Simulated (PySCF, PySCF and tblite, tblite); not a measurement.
# C₃H₁₀BN: a path driven as rotation about a bond, and NMR exchange, part 2 of 2

PySCF and tblite. Atoms count from 0. The steps go on from the part before.

## 7. Shieldings, start: PBE0/pcSseg-1

What the job is given:

```
{"job": {"kind": "nmr", "xc": "PBE0", "basis": "pcSseg-1", "pop": false}, "charge": 0, "multiplicity": 1}
C      2.120956    -0.022523     0.264171
B      0.858411     0.124027    -0.691857
N     -0.435561     0.031396    -0.211501
C     -0.798223    -0.201148     1.167976
C     -1.609480     0.157616    -1.045085
H      2.142296    -0.991667     0.761522
H      3.057797     0.076650    -0.278191
H      2.125767     0.733608     1.048538
H      0.997051     0.316023    -1.843038
H      0.091850    -0.292341     1.781450
H     -1.406017     0.626529     1.548977
H     -1.385874    -1.120888     1.259704
H     -2.214917    -0.753878    -0.997929
H     -2.231723     0.994311    -0.709806
H     -1.316746     0.330275    -2.076843
```

The program printed:

```text
coarse grid: 11608 points
cycle   1  E = -199.6276013133  dE =  3.160e-01  |g| = 3.917e-01  |ddm| = 3.088e+00
cycle   2  E = -199.6280240018  dE = -4.227e-04  |g| = 3.981e-01  |ddm| = 7.429e-01
cycle   3  E = -199.6708321384  dE = -4.281e-02  |g| = 3.651e-02  |ddm| = 3.867e-01
cycle   4  E = -199.6710198383  dE = -1.877e-04  |g| = 2.250e-02  |ddm| = 3.528e-02
cycle   5  E = -199.6711187830  dE = -9.894e-05  |g| = 5.927e-03  |ddm| = 1.563e-02
cycle   6  E = -199.6711259092  dE = -7.126e-06  |g| = 1.370e-03  |ddm| = 4.817e-03
final grid: 109544 points
cycle   7  E = -199.6977315247  dE = -3.585e-05  |g| = 7.590e-03  |ddm| = 2.334e-02
cycle   8  E = -199.6977288901  dE =  2.635e-06  |g| = 8.323e-03  |ddm| = 1.264e-02
cycle   9  E = -199.6977463906  dE = -1.750e-05  |g| = 6.506e-04  |ddm| = 6.520e-03
cycle  10  E = -199.6977464714  dE = -8.081e-08  |g| = 2.468e-04  |ddm| = 5.398e-04
cycle  11  E = -199.6977464832  dE = -1.181e-08  |g| = 4.978e-05  |ddm| = 1.686e-04
cycle  12  E = -199.6977464838  dE = -5.917e-10  |g| = 1.151e-05  |ddm| = 5.050e-05
converged SCF energy = -199.6977464838

GIAO shielding tensors (ppm)
atom      isotropic    diamagn.    paramagn.     s11        s22        s33       span
  0 C      185.186     252.830     -67.644    176.578    189.328    189.650     13.072
  1 B       60.264     196.210    -135.945     23.512     51.588    105.693     82.181
  2 N      135.265     323.774    -188.509      9.421    177.599    218.776    209.355
  3 C      146.362     247.892    -101.530    124.879    132.278    181.930     57.051
  4 C      138.626     244.893    -106.266    109.541    121.781    184.557     75.016
  5 H       31.604      31.843      -0.239     27.114     30.587     37.111      9.997
  6 H       31.186      30.135       1.050     27.212     28.399     37.946     10.734
  7 H       31.604      31.841      -0.238     27.114     30.587     37.110      9.996
  8 H       26.679      32.474      -5.794     25.184     25.955     28.899      3.714
  9 H       28.269      32.270      -4.001     23.229     29.714     31.864      8.635
 10 H       29.169      30.410      -1.241     25.692     26.800     35.016      9.325
 11 H       29.167      30.411      -1.244     25.688     26.797     35.017      9.329
 12 H       28.830      29.152      -0.322     25.290     26.546     34.654      9.364
 13 H       28.827      29.148      -0.321     25.284     26.543     34.654      9.370
 14 H       28.250      29.694      -1.444     24.455     27.177     33.118      8.663
```

Wall time 9.8 s (1 thread of Intel Xeon Platinum 8488C, shared host); peak memory 0.6 GiB.

Key values: HOMO -7.20 eV, LUMO 0.73 eV; dipole 1.82 D.

## 8. Shieldings, saddle of leg 1: PBE0/pcSseg-1

What the job is given:

```
{"job": {"kind": "nmr", "xc": "PBE0", "basis": "pcSseg-1", "pop": false}, "charge": 0, "multiplicity": 1}
C      2.202142    -0.202428    -0.143109
B      0.805509     0.515315    -0.138825
N     -0.421396    -0.266049     0.092098
C     -1.130897     0.113163     1.298873
C     -1.309630    -0.314162    -1.053127
H      2.169943    -1.220081     0.234154
H      2.573015    -0.245547    -1.167911
H      2.950599     0.354819     0.417353
H      0.735612     1.681047    -0.337870
H     -0.439342     0.093873     2.139613
H     -1.579673     1.118730     1.239583
H     -1.928738    -0.609400     1.484949
H     -2.109017    -1.031548    -0.854154
H     -1.768527     0.661042    -1.286821
H     -0.749601    -0.648774    -1.924806
```

The program printed:

```text
coarse grid: 11608 points
cycle   1  E = -199.5754666262  dE =  2.750e-01  |g| = 4.223e-01  |ddm| = 3.133e+00
cycle   2  E = -199.5627075430  dE =  1.276e-02  |g| = 4.906e-01  |ddm| = 1.124e+00
cycle   3  E = -199.6216227825  dE = -5.892e-02  |g| = 6.240e-02  |ddm| = 6.975e-01
cycle   4  E = -199.6222608592  dE = -6.381e-04  |g| = 2.591e-02  |ddm| = 7.704e-02
cycle   5  E = -199.6224039009  dE = -1.430e-04  |g| = 3.051e-03  |ddm| = 2.478e-02
cycle   6  E = -199.6224059144  dE = -2.014e-06  |g| = 6.084e-04  |ddm| = 3.211e-03
final grid: 109544 points
cycle   7  E = -199.6485166723  dE = -2.955e-05  |g| = 8.228e-03  |ddm| = 2.095e-02
cycle   8  E = -199.6485113456  dE =  5.327e-06  |g| = 9.556e-03  |ddm| = 1.950e-02
cycle   9  E = -199.6485339438  dE = -2.260e-05  |g| = 8.684e-04  |ddm| = 1.070e-02
cycle  10  E = -199.6485340937  dE = -1.499e-07  |g| = 1.713e-04  |ddm| = 9.831e-04
cycle  11  E = -199.6485340995  dE = -5.784e-09  |g| = 3.262e-05  |ddm| = 1.538e-04
cycle  12  E = -199.6485340998  dE = -2.671e-10  |g| = 9.216e-06  |ddm| = 4.969e-05
converged SCF energy = -199.6485340998

GIAO shielding tensors (ppm)
atom      isotropic    diamagn.    paramagn.     s11        s22        s33       span
  0 C      170.399     254.215     -83.816    143.929    174.408    192.861     48.932
  1 B       19.754     193.587    -173.833    -49.664      7.780    101.145    150.809
  2 N      219.297     324.325    -105.028    175.695    223.913    258.284     82.589
  3 C      149.051     246.177     -97.125    118.753    142.911    185.490     66.737
  4 C      148.372     246.249     -97.877    118.803    140.911    185.402     66.600
  5 H       30.780      32.359      -1.579     27.146     30.242     34.951      7.804
  6 H       30.956      30.211       0.745     27.697     28.898     36.273      8.576
  7 H       30.506      29.984       0.522     27.439     28.368     35.711      8.273
  8 H       25.049      31.424      -6.374     21.936     26.338     26.875      4.939
  9 H       29.379      30.502      -1.123     24.497     27.518     36.123     11.626
 10 H       29.727      29.678       0.049     25.964     27.248     35.969     10.004
 11 H       29.122      29.778      -0.656     25.017     27.227     35.122     10.105
 12 H       29.122      29.831      -0.709     25.093     27.175     35.099     10.005
 13 H       29.709      29.730      -0.021     26.010     27.205     35.913      9.903
 14 H       29.422      30.678      -1.256     24.460     27.663     36.144     11.684
```

It took 9.6 s on 1 thread of Intel Xeon Platinum 8488C, shared host; peak memory 0.68 GiB.

This run: HOMO -5.85 eV, LUMO -0.87 eV; dipole 0.29 D.

## 9. Single-point energy: PBE0/pcSseg-1

What the job is given:

```
{"job": {"kind": "sp", "xc": "PBE0", "basis": "pcSseg-1", "pop": false}, "charge": 0, "multiplicity": 1}
C      2.258190    -0.175455    -0.158906
B      0.821357     0.478802    -0.154710
N     -0.407991    -0.292050     0.090927
C     -0.711695    -1.282186    -0.923827
C     -0.525487    -0.841500     1.427373
H      2.279884    -1.224956     0.124904
H      2.691815    -0.093768    -1.155943
H      2.934563     0.366775     0.500474
H      0.711413     1.630914    -0.367668
H     -0.649306    -0.816104    -1.905820
H     -0.031586    -2.149447    -0.904995
H     -1.731465    -1.644369    -0.773089
H     -1.547052    -1.199690     1.575800
H      0.164301    -1.680110     1.617316
H     -0.322416    -0.056643     2.154079
```

The program printed:

```text
coarse grid: 11608 points
cycle   1  E = -199.5737415030  dE =  2.746e-01  |g| = 4.207e-01  |ddm| = 3.167e+00
cycle   2  E = -199.5633389275  dE =  1.040e-02  |g| = 4.805e-01  |ddm| = 1.084e+00
cycle   3  E = -199.6196340911  dE = -5.630e-02  |g| = 6.032e-02  |ddm| = 6.549e-01
cycle   4  E = -199.6202223039  dE = -5.882e-04  |g| = 2.514e-02  |ddm| = 7.233e-02
cycle   5  E = -199.6203559309  dE = -1.336e-04  |g| = 4.160e-03  |ddm| = 2.738e-02
cycle   6  E = -199.6203597602  dE = -3.829e-06  |g| = 5.478e-04  |ddm| = 4.791e-03
final grid: 109544 points
cycle   7  E = -199.6461206896  dE = -3.146e-05  |g| = 8.468e-03  |ddm| = 2.216e-02
cycle   8  E = -199.6461151217  dE =  5.568e-06  |g| = 9.805e-03  |ddm| = 1.869e-02
cycle   9  E = -199.6461389132  dE = -2.379e-05  |g| = 7.955e-04  |ddm| = 1.038e-02
cycle  10  E = -199.6461390367  dE = -1.236e-07  |g| = 1.943e-04  |ddm| = 9.520e-04
cycle  11  E = -199.6461390441  dE = -7.352e-09  |g| = 3.435e-05  |ddm| = 1.833e-04
cycle  12  E = -199.6461390444  dE = -2.815e-10  |g| = 9.323e-06  |ddm| = 5.249e-05
converged SCF energy = -199.6461390444
```

Wall time 4.9 s (1 thread of Intel Xeon Platinum 8488C, shared host); peak memory 0.55 GiB.

In short: HOMO -5.74 eV, LUMO -0.89 eV; dipole 1.04 D.

## 10. The path in numbers

What the job is given:

```
{"job": {"smiles": "CBN(C)C", "charge": 0, "mult": 1, "motion": "rotation", "what": "aminoborane", "atoms": [1, 2], "drives": [{"terms": [["t", [0, 1, 2, 3], 0.25], ["t", [0, 1, 2, 4], 0.25], ["t", [8, 1, 2, 3], 0.25], ["t", [8, 1, 2, 4], 0.25]], "by": 180, "n": 12}], "flip": [1, 2], "study": "path", "level": {"kind": "nmr", "xc": "PBE0", "basis": "pcSseg-1"}, "fields": [200, 250, 800], "first": 2, "seed": 473, "kind": "path"}, "charge": 0, "multiplicity": 1}
C      2.120956    -0.022523     0.264171
B      0.858411     0.124027    -0.691857
N     -0.435561     0.031396    -0.211501
C     -0.798223    -0.201148     1.167976
C     -1.609480     0.157616    -1.045085
H      2.142296    -0.991667     0.761522
H      3.057797     0.076650    -0.278191
H      2.125767     0.733608     1.048538
H      0.997051     0.316023    -1.843038
H      0.091850    -0.292341     1.781450
H     -1.406017     0.626529     1.548977
H     -1.385874    -1.120888     1.259704
H     -2.214917    -0.753878    -0.997929
H     -2.231723     0.994311    -0.709806
H     -1.316746     0.330275    -2.076843
```

The program printed:

```text
stationary points (kcal/mol above the start)
  n  kind          group   xTB      DFT    lowest mode
  0  minimum      Cs       0.00     0.00     110.9
  1  saddle       C1      27.04    30.98    -298.2
  2  saddle       C1      27.30    32.24    -312.3
  3  minimum      Cs       0.00     0.00     109.5

GFN2-xTB energies: T/K, barrier G, reaction G (kcal/mol), k forward, k back (1/s)
 150.00    24.73    -0.01   7.02e-24   6.89e-24
 200.00    24.71    -0.01   1.04e-14   1.03e-14
 250.00    24.71    -0.01   3.46e-09   3.41e-09
 298.15    24.71    -0.01    1.3e-05   1.29e-05
 350.00    24.73    -0.01    0.00744    0.00735
 400.00    24.75    -0.01       0.72      0.712
 500.00    24.82    -0.01        441        437

PBE0/pcSseg-1 + D3(BJ) energies: T/K, barrier G, reaction G (kcal/mol), k forward, k back (1/s)
 150.00    28.67    -0.01   1.08e-29   1.06e-29
 200.00    28.65    -0.01   4.17e-19   4.09e-19
 250.00    28.65    -0.01   9.81e-13   9.65e-13
 298.15    28.65    -0.01   1.32e-08    1.3e-08
 350.00    28.67    -0.01   2.01e-05   1.98e-05
 400.00    28.69    -0.01    0.00396    0.00391
 500.00    28.76    -0.01       6.62       6.55
```

Barriers by level (kcal/mol; entropies in cal/(mol K)). Zero-point and thermal terms come from xTB in every row. ΔG‡ leaves symmetry out; the rate counts equivalent paths (a factor of 2) and all 2 saddles; effective ΔG‡, where given, is the barrier that would give that rate by Eyring's equation alone:

| level | ΔE‡ | with zero-point | ΔH‡ | ΔS‡ | ΔG‡ (298 K) | ΔE of reaction | k at 298 K (1/s) | effective ΔG‡ |
| --- | --- | --- | --- | --- | --- | --- | --- | --- |
| GFN2-xTB | 27.04 | 24.80 | 24.79 | 0.3 | 24.71 | 0.00 | 1.3e-05 | 24.12 |
| PBE0/pcSseg-1 + D3(BJ) | 30.98 | 28.75 | 28.74 | 0.3 | 28.65 | 0.00 | 1.3e-08 | 28.20 |

Sites that the driver pairs across this motion, and where their lines would merge (no couplings; faster rotations, inversion at nitrogen or exchange between molecules can average them sooner):

| nucleus | sites: shielding (ppm) | proton frequency (MHz) | spread (Hz) | coalescence (K) | lines at 298 K |
| --- | --- | --- | --- | --- | --- |
| $^{13}$C | C3: 146.4; C4: 138.6 | 200 | 389 | 598 | 2 |
| $^{13}$C | C3: 146.4; C4: 138.6 | 250 | 486 | 603 | 2 |
| $^{13}$C | C3: 146.4; C4: 138.6 | 800 | 1556 | 633 | 2 |
| $^{1}$H | H9, H10, H11: 28.87; H12, H13, H14: 28.64 | 200 | 47 | 551 | 2 |
| $^{1}$H | H9, H10, H11: 28.87; H12, H13, H14: 28.64 | 250 | 58 | 555 | 2 |
| $^{1}$H | H9, H10, H11: 28.87; H12, H13, H14: 28.64 | 800 | 186 | 580 | 2 |

## 11. Outcome

This closing draws on all 2 parts.

| quantity | value |
| --- | --- |
| barrier (PBE0/pcSseg-1 + D3(BJ)) | ΔE‡ 31.0, ΔG‡(298 K) 28.6 kcal/mol |
| barrier (GFN2-xTB) | ΔE‡ 27.0 kcal/mol |
| rate at 298 K | 1.3e-08 s⁻¹ |
| end of the path | the start, renumbered or mirrored |
| coalescence of $^{13}$C C3 | 633 K at 800 MHz |
| stages that failed or stayed incomplete | 1 |

What this shows: DFT puts the top 31.0 kcal/mol above the start (xTB: 27.0); the rate from the DFT barrier is 1.3e-08 s⁻¹ at 298 K. An error of 1.4 kcal/mol changes that rate tenfold. The $^{13}$C lines of C3 and its partners, 1556 Hz apart at 800 MHz, merge at 633 K, so by this path alone the exchange at 298 K is slow for them; other paths were not followed.
